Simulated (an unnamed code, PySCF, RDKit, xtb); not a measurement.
# Solving C4H9LiO, step by step, part 2 of 3

Given the formula C4H9LiO and nothing else, which arrangement of the atoms is the most stable in the gas at 298.15 K, and what are its properties?

xtb, the unnamed code and PySCF; isolated molecules. The steps go on from the part before.

## Step 7: Ranking at PBE0-D3(BJ)/def2-SVP

```
label     spin  r2SCAN-D4/def2-SVP (kcal/mol)  PBE0-D3(BJ)/def2-SVP, relaxed (kcal/mol)  time
c953a  singlet                            0.0                                       0.0  30 s
c792a  singlet                            3.2                                       2.3  56 s
c792b  singlet                            4.0                                       3.1  38 s
c466a  singlet                            5.9                                       4.5  31 s
c466b  singlet                            5.7                                       4.6  35 s
c502b  singlet                            7.4                                       5.9  33 s
```

c953a: Bond lengths: C1–C2 1.536 Å, C1–C3 1.536 Å, C1–C4 1.536 Å, C1–O6 1.370 Å, Li5–O6 1.578 Å, C2–H7 1.102 Å, C2–H8 1.102 Å, C2–H9 1.102 Å, C3–H10 1.102 Å, C3–H11 1.102 Å, C3–H12 1.102 Å, C4–H13 1.102 Å, C4–H14 1.102 Å, C4–H15 1.102 Å. Some angles: C2–C1–C3 109.2°, C2–C1–C4 109.2°, C2–C1–O6 109.8°, C3–C1–C4 109.2°, C3–C1–O6 109.8°, C4–C1–O6 109.8°, C1–O6–Li5 180.0°, C1–C2–H7 109.6°, C1–C2–H8 112.7°, C1–C2–H9 109.6°.

c792a: Bond lengths: C1–C2 1.529 Å, C1–C3 1.536 Å, C3–C4 1.518 Å, C1–O6 1.364 Å, Li5–O6 1.579 Å, C1–H7 1.120 Å, C2–H8 1.101 Å, C2–H9 1.103 Å, C2–H10 1.102 Å, C3–H11 1.106 Å, C3–H12 1.105 Å, C4–H13 1.101 Å, C4–H14 1.101 Å, C4–H15 1.103 Å. Some angles: C2–C1–C3 110.4°, C2–C1–O6 111.2°, C3–C1–O6 111.7°, C1–C3–C4 113.1°, C1–O6–Li5 176.9°, C1–C2–H8 109.9°, C1–C2–H9 109.8°, C1–C2–H10 112.4°, C2–C1–H7 106.7°, C3–C1–H7 106.0°.

c792b: Bond lengths: C1–C2 1.530 Å, C1–C3 1.536 Å, C3–C4 1.520 Å, C1–O6 1.364 Å, Li5–O6 1.577 Å, C1–H7 1.120 Å, C2–H8 1.102 Å, C2–H9 1.103 Å, C2–H10 1.101 Å, C3–H11 1.106 Å, C3–H12 1.104 Å, C4–H13 1.101 Å, C4–H14 1.103 Å, C4–H15 1.101 Å. Some angles: C2–C1–C3 111.8°, C2–C1–O6 110.8°, C3–C1–O6 110.6°, C1–C3–C4 115.8°, C1–O6–Li5 177.8°, C1–C2–H8 113.0°, C1–C2–H9 109.7°, C1–C2–H10 109.5°, C2–C1–H7 106.6°, C3–C1–H7 106.0°.

c466a: Bond lengths: C1–C2 1.537 Å, C2–C3 1.521 Å, C2–C4 1.522 Å, C1–O6 1.357 Å, Li5–O6 1.577 Å, C1–H7 1.120 Å, C1–H8 1.117 Å, C2–H9 1.107 Å, C3–H10 1.102 Å, C3–H11 1.104 Å, C3–H12 1.100 Å, C4–H13 1.102 Å, C4–H14 1.102 Å, C4–H15 1.104 Å. Some angles: C1–C2–C3 111.1°, C1–C2–C4 111.1°, C3–C2–C4 111.7°, C2–C1–O6 113.8°, C1–O6–Li5 178.6°, C1–C2–H9 106.1°, C3–C2–H9 108.0°, C4–C2–H9 108.6°, C2–C1–H7 106.6°, C2–C1–H8 106.9°.

## Step 8: Harmonic analysis of the finalists

The lowest few in one piece go on as finalists (c466b, c502b drop out). Harmonic vibrations at PBE0-D3(BJ)/def2-SVP test each finalist and give the zero-point energy and the thermal terms. The first, c953a:

input.yaml reads:

```yaml
crystal:
  periodic: [false, false, false]
  atoms:
    - {symbol: C, position_ang: [0.529075, -0.004390, 1.439923]}
    - {symbol: C, position_ang: [0.680621, 1.520958, 1.336098]}
    - {symbol: C, position_ang: [-0.951593, -0.377001, 1.268965]}
    - {symbol: C, position_ang: [1.348715, -0.669873, 0.323783]}
    - {symbol: Li, position_ang: [1.492308, -0.925112, 4.069787]}
    - {symbol: O, position_ang: [0.976802, -0.432598, 2.662268]}
    - {symbol: H, position_ang: [0.102639, 2.005782, 2.138772]}
    - {symbol: H, position_ang: [0.333305, 1.917366, 0.368013]}
    - {symbol: H, position_ang: [1.738908, 1.797445, 1.466421]}
    - {symbol: H, position_ang: [-1.361513, -0.053647, 0.298209]}
    - {symbol: H, position_ang: [-1.070275, -1.469055, 1.350992]}
    - {symbol: H, position_ang: [-1.545637, 0.089363, 2.070853]}
    - {symbol: H, position_ang: [2.413526, -0.414683, 0.444038]}
    - {symbol: H, position_ang: [1.252582, -1.764796, 0.396573]}
    - {symbol: H, position_ang: [1.026895, -0.357760, -0.683181]}
basis:
  gaussian: {orbitals: def2-SVP}
hamiltonian: {xc: pbe0, dispersion: d3bj}
scf: {lower_state_search: "off"}
phonons: {}
```

On the command line:

```console
$ dft run input.yaml --threads 2 --pin off --max-ram 4350MiB --events-out events.jsonl --progress --plain --runs-dir runs
```

The log of the run, shortened:

```text
Warning: RAYON_NUM_THREADS=2 ignored (pool sized by the plan → 2); use --threads N
Functional definition: PBE0
  name "PBE0"
[...]
1445 factors; integrals over basis functions are off by at most 3.5e-4 eV
[...]
mean field -6535.03834413 eV, -240.1582295387 hartree, gradient 5.5e-6 eV, S^2 0.000000; 0 other end points of the search recorded, 0 dependent functions left out
[...]
Atom 12 at     2.413526    -0.414683     0.444038 Å, force    -0.000394    -0.000026     0.000217 eV/Å
Atom 13 at     1.252582    -1.764796     0.396573 Å, force    -0.000013     0.000383     0.000235 eV/Å
Atom 14 at     1.026895    -0.357760    -0.683181 Å, force    -0.000047     0.000041    -0.000147 eV/Å
Dipole moment:     0.354815    -0.339017     0.968768 e Å
[...]
Checks for a lower state left out: stability, starts, cluster_reference, orbital_swaps, neighbouring_geometries, increment
```

It took 4.8 min on 2 threads of Intel Xeon at 2.70GHz, shared host.

## Step 9: Thermal terms of the finalists

At 298.15 K and 1 atm, ideal gas, rigid rotor and harmonic oscillator:

```
label             SMILES     spin  point group  lowest mode (cm⁻¹)  zero-point (kcal/mol)  G − E (kcal/mol)
c953a    [Li][O]C(C)(C)C  singlet          C3v                 131                   79.0              60.5
c792a  [Li][O][C@H](C)CC  singlet           C1                 108                   79.6              59.6
c792b  [Li][O][C@H](C)CC  singlet           C1                 100                   79.6              59.6
c466a      [Li][O]CC(C)C  singlet           C1                  93                   79.6              59.7
```

Chiral structures get −RT ln 2 for their mirror image.

## Step 10: Last filter: a higher level

Single points at CCSD(T)/def2-SVP + MP2/def2-TZVPP - MP2/def2-SVP on the refined geometries decide the order.

c953a, CCSD(T)/def2-SVP:

Changes to input.yaml since step 8:

```diff
@@ -1 +1,3 @@
+basis:
+  gaussian: {orbitals: def2-SVP}
 crystal:
@@ -18,6 +20,2 @@
     - {symbol: H, position_ang: [1.026895, -0.357760, -0.683181]}
-basis:
-  gaussian: {orbitals: def2-SVP}
-hamiltonian: {xc: pbe0, dispersion: d3bj}
-scf: {lower_state_search: "off"}
-phonons: {}
+correlation: {method: ccsd_t, frozen_orbitals: {Li: 0, H: 0, O: 1, C: 1}}
```

On the command line:

```console
$ dft run input.yaml --threads 2 --pin off --max-ram 4350MiB --events-out events.jsonl --progress --plain --runs-dir runs
```

The log of the run, shortened:

```text
Warning: RAYON_NUM_THREADS=2 ignored (pool sized by the plan → 2); use --threads N
Functional definition: HF
  name "HF"
[...]
1315 factors; integrals over basis functions are off by at most 1.3e-3 eV
[...]
mean field -6500.27619940 eV, -238.8807442824 hartree, gradient 1.4e-6 eV, S^2 0.000000; 0 other end points of the search recorded, 0 dependent functions left out
5 core orbitals not correlated: weight in the atoms' cores, before any rotation towards them, 1.000 or more for the frozen orbitals, at most 0.000 for the correlated occupied ones
reference -6500.27619940 eV, -238.8807442824 hartree; 17, 17 occupied and 102, 102 virtual orbitals, 1315 factors
second order -21.27773602 eV of doubles, -0.00000000 eV of singles
cycle   1  -22.10474605 eV  change   -8.3e-1 eV  update   1.1e-1
[...]
cycle   9  -22.79953203 eV  change    1.3e-6 eV  update   2.7e-5
perturbative correction -0.66446617 eV, -0.0244186812 hartree
Total energy: -6523.74019759 eV, -239.7430303115 hartree
```

Wall time 19 s (2 threads of Intel Xeon at 2.70GHz, shared host); peak memory 0.85 GiB.

## Step 11: c953a at MP2/def2-TZVPP

input.yaml reads:

```yaml
crystal:
  periodic: [false, false, false]
  atoms:
    - symbol: C
      position_ang: [0.529075, -0.004390, 1.439923]
    - symbol: C
      position_ang: [0.680621, 1.520958, 1.336098]
    - symbol: C
      position_ang: [-0.951593, -0.377001, 1.268965]
    - symbol: C
      position_ang: [1.348715, -0.669873, 0.323783]
    - symbol: Li
      position_ang: [1.492308, -0.925112, 4.069787]
    - symbol: O
      position_ang: [0.976802, -0.432598, 2.662268]
    - symbol: H
      position_ang: [0.102639, 2.005782, 2.138772]
    - symbol: H
      position_ang: [0.333305, 1.917366, 0.368013]
    - symbol: H
      position_ang: [1.738908, 1.797445, 1.466421]
    - symbol: H
      position_ang: [-1.361513, -0.053647, 0.298209]
    - symbol: H
      position_ang: [-1.070275, -1.469055, 1.350992]
    - symbol: H
      position_ang: [-1.545637, 0.089363, 2.070853]
    - symbol: H
      position_ang: [2.413526, -0.414683, 0.444038]
    - symbol: H
      position_ang: [1.252582, -1.764796, 0.396573]
    - symbol: H
      position_ang: [1.026895, -0.357760, -0.683181]
basis:
  gaussian: {orbitals: def2-TZVPP}
correlation: {method: mp2, frozen_orbitals: {Li: 0, H: 0, O: 1, C: 1}}
```

On the command line:

```console
$ dft run input.yaml --threads 2 --pin off --max-ram 4350MiB --events-out events.jsonl --progress --plain --runs-dir runs
```

The log of the run, shortened:

```text
Warning: RAYON_NUM_THREADS=2 ignored (pool sized by the plan → 2); use --threads N
Functional definition: HF
  name "HF"
[...]
1800 factors; integrals over basis functions are off by at most 1.1e-3 eV
[...]
mean field -6507.46262436 eV, -239.1448405287 hartree, gradient 3.1e-6 eV, S^2 0.000000; 0 other end points of the search recorded, 0 dependent functions left out
5 core orbitals not correlated: weight in the atoms' cores, before any rotation towards them, 1.000 or more for the frozen orbitals, at most 0.000 for the correlated occupied ones
reference -6507.46262436 eV, -239.1448405287 hartree; 17, 17 occupied and 278, 278 virtual orbitals, 1800 factors
second order -27.06274578 eV of doubles, -0.00000000 eV of singles
Total energy: -6534.52537015 eV, -240.1393780925 hartree
```

Wall time 12 s (2 threads of Intel Xeon at 2.70GHz, shared host); peak memory 0.95 GiB.

## Step 12: c792a at CCSD(T)/def2-SVP

input.yaml reads:

```yaml
crystal:
  periodic: [false, false, false]
  atoms:
    - {symbol: C, position_ang: [0.722098, 0.337321, 1.260694]}
    - {symbol: C, position_ang: [0.773523, -0.816982, 2.261687]}
    - {symbol: C, position_ang: [1.839932, 0.192248, 0.217534]}
    - {symbol: C, position_ang: [1.802663, 1.270923, -0.849549]}
    - {symbol: Li, position_ang: [0.862093, 2.897073, 2.703183]}
    - {symbol: O, position_ang: [0.779364, 1.543005, 1.895891]}
    - {symbol: H, position_ang: [-0.240667, 0.233894, 0.698289]}
    - {symbol: H, position_ang: [-0.042464, -0.715088, 2.993864]}
    - {symbol: H, position_ang: [1.728352, -0.790144, 2.813385]}
    - {symbol: H, position_ang: [0.681454, -1.801043, 1.773366]}
    - {symbol: H, position_ang: [2.805748, 0.229240, 0.754753]}
    - {symbol: H, position_ang: [1.776692, -0.805901, -0.251242]}
    - {symbol: H, position_ang: [1.851603, 2.267066, -0.384350]}
    - {symbol: H, position_ang: [2.639527, 1.181434, -1.559863]}
    - {symbol: H, position_ang: [0.865483, 1.224301, -1.428896]}
basis:
  gaussian:
    orbitals: def2-SVP
total_charge: 0
correlation:
  method: ccsd_t
  frozen_orbitals: {Li: 0, H: 0, O: 1, C: 1}
```

On the command line:

```console
$ dft run input.yaml --threads 2 --pin off --max-ram 4350MiB --events-out events.jsonl --progress --plain --runs-dir runs
```

The log of the run, shortened:

```text
Warning: RAYON_NUM_THREADS=2 ignored (pool sized by the plan → 2); use --threads N
Functional definition: HF
  name "HF"
[...]
1314 factors; integrals over basis functions are off by at most 1.4e-3 eV
[...]
mean field -6500.19256681 eV, -238.8776708415 hartree, gradient 1.5e-6 eV, S^2 0.000000; 0 other end points of the search recorded, 0 dependent functions left out
5 core orbitals not correlated: weight in the atoms' cores, before any rotation towards them, 1.000 or more for the frozen orbitals, at most 0.000 for the correlated occupied ones
reference -6500.19256681 eV, -238.8776708415 hartree; 17, 17 occupied and 102, 102 virtual orbitals, 1314 factors
second order -21.18632036 eV of doubles, -0.00000000 eV of singles
cycle   1  -22.04916502 eV  change   -8.6e-1 eV  update   1.1e-1
[...]
cycle   9  -22.73658241 eV  change   -5.7e-8 eV  update   3.9e-5
perturbative correction -0.65082725 eV, -0.0239174604 hartree
Total energy: -6523.57997647 eV, -239.7371422939 hartree
```

Run time: 25 s. Hardware: 2 threads of Intel Xeon at 2.70GHz, shared host; peak memory 0.85 GiB.

## Step 13: Free energies and the winner

Energies in kcal/mol from c953a; G adds the thermal terms to the CCSD(T)/def2-SVP + MP2/def2-TZVPP - MP2/def2-SVP energy. The columns left of the relaxed level are at the tight-binding geometries.

```
label             SMILES     spin  GFN2-xTB  HF/STO-3G  r2SCAN-D4/def2-SVP  PBE0-D3(BJ)/def2-SVP  HF/def2-SVP  MP2/def2-SVP  CCSD(T)/def2-SVP + MP2/def2-TZVPP - MP2/def2-SVP    G  share at equilibrium     T1
c953a    [Li][O]C(C)(C)C  singlet       0.0        0.0                 0.0                   0.0          0.0           0.0                                               0.0  0.0                99.4 %  0.013
c792a  [Li][O][C@H](C)CC  singlet       4.2        3.5                 3.2                   2.3          1.9           4.0                                               4.0  3.2                 0.4 %  0.012
c792b  [Li][O][C@H](C)CC  singlet       4.3        3.8                 4.0                   3.1          2.9           4.8                                               4.7  3.8                 0.2 %  0.012
c466a      [Li][O]CC(C)C  singlet       6.5        6.2                 5.9                   4.5          4.5           6.4                                               6.5  5.7               < 0.1 %  0.012
```

Lowest found: c953a, `[Li][O]C(C)(C)C`, a singlet of point group C3v. Bond lengths: C1–C2 1.536 Å, C1–C3 1.536 Å, C1–C4 1.536 Å, C1–O6 1.370 Å, Li5–O6 1.578 Å, C2–H7 1.102 Å, C2–H8 1.102 Å, C2–H9 1.102 Å, C3–H10 1.102 Å, C3–H11 1.102 Å, C3–H12 1.102 Å, C4–H13 1.102 Å, C4–H14 1.102 Å, C4–H15 1.102 Å. Some angles: C2–C1–C3 109.2°, C2–C1–C4 109.2°, C2–C1–O6 109.8°, C3–C1–C4 109.2°, C3–C1–O6 109.8°, C4–C1–O6 109.8°, C1–O6–Li5 180.0°, C1–C2–H7 109.6°, C1–C2–H8 112.7°, C1–C2–H9 109.6°.

```xyz
15

C     0.5291   -0.0044    1.4399
C     0.6806    1.5210    1.3361
C    -0.9516   -0.3770    1.2690
C     1.3487   -0.6699    0.3238
Li    1.4923   -0.9251    4.0698
O     0.9768   -0.4326    2.6623
H     0.1026    2.0058    2.1388
H     0.3333    1.9174    0.3680
H     1.7389    1.7974    1.4664
H    -1.3615   -0.0536    0.2982
H    -1.0703   -1.4691    1.3510
H    -1.5456    0.0894    2.0709
H     2.4135   -0.4147    0.4440
H     1.2526   -1.7648    0.3966
H     1.0269   -0.3578   -0.6832
```

## Step 14: Density, orbitals and dipole (PBE0/def2-SVPD)

input.yaml reads:

```yaml
crystal:
  periodic: [false, false, false]
  atoms:
    - {symbol: C, position_ang: [0.529075, -0.004390, 1.439923]}
    - {symbol: C, position_ang: [0.680621, 1.520958, 1.336098]}
    - {symbol: C, position_ang: [-0.951593, -0.377001, 1.268965]}
    - {symbol: C, position_ang: [1.348715, -0.669873, 0.323783]}
    - {symbol: Li, position_ang: [1.492308, -0.925112, 4.069787]}
    - {symbol: O, position_ang: [0.976802, -0.432598, 2.662268]}
    - {symbol: H, position_ang: [0.102639, 2.005782, 2.138772]}
    - {symbol: H, position_ang: [0.333305, 1.917366, 0.368013]}
    - {symbol: H, position_ang: [1.738908, 1.797445, 1.466421]}
    - {symbol: H, position_ang: [-1.361513, -0.053647, 0.298209]}
    - {symbol: H, position_ang: [-1.070275, -1.469055, 1.350992]}
    - {symbol: H, position_ang: [-1.545637, 0.089363, 2.070853]}
    - {symbol: H, position_ang: [2.413526, -0.414683, 0.444038]}
    - {symbol: H, position_ang: [1.252582, -1.764796, 0.396573]}
    - {symbol: H, position_ang: [1.026895, -0.357760, -0.683181]}
basis:
  gaussian:
    orbitals: def2-SVPD
hamiltonian:
  xc: {name: PBE0}
output: {forces: true, orbitals: {seedname: orbitals}}
```

On the command line:

```console
$ dft run input.yaml --threads 2 --pin off --max-ram 4350MiB --events-out events.jsonl --progress --plain --runs-dir runs
```

The log of the run, shortened:

```text
Warning: RAYON_NUM_THREADS=2 ignored (pool sized by the plan → 2); use --threads N
Functional definition: PBE0
  name "PBE0"
[...]
1586 factors; their error is unknown
[...]
mean field -6535.45963257 eV, -240.1737116032 hartree, gradient 7.1e-5 eV, S^2 0.000000; 0 other end points of the search recorded, 0 dependent functions left out
[...]
reference -6535.45968442 eV, -240.1737135088 hartree; 22, 22 occupied and 165, 165 virtual orbitals, 1586 factors
[...]
Atom 10 at    -1.070275    -1.469055     1.350992 Å, force     0.005388     0.051486    -0.018546 eV/Å
Atom 11 at    -1.545637     0.089363     2.070853 Å, force     0.024692    -0.011669    -0.047802 eV/Å
Atom 12 at     2.413526    -0.414683     0.444038 Å, force    -0.052597    -0.001863    -0.016018 eV/Å
Atom 13 at     1.252582    -1.764796     0.396573 Å, force    -0.005484     0.052889    -0.014075 eV/Å
Atom 14 at     1.026895    -0.357760    -0.683181 Å, force     0.002593    -0.003810     0.043847 eV/Å
Dipole moment:     0.370873    -0.354356     1.012617 e Å
```

Wall time 6.9 s (2 threads of Intel Xeon at 2.70GHz, shared host).

(Part 2 of 3 ends here.)
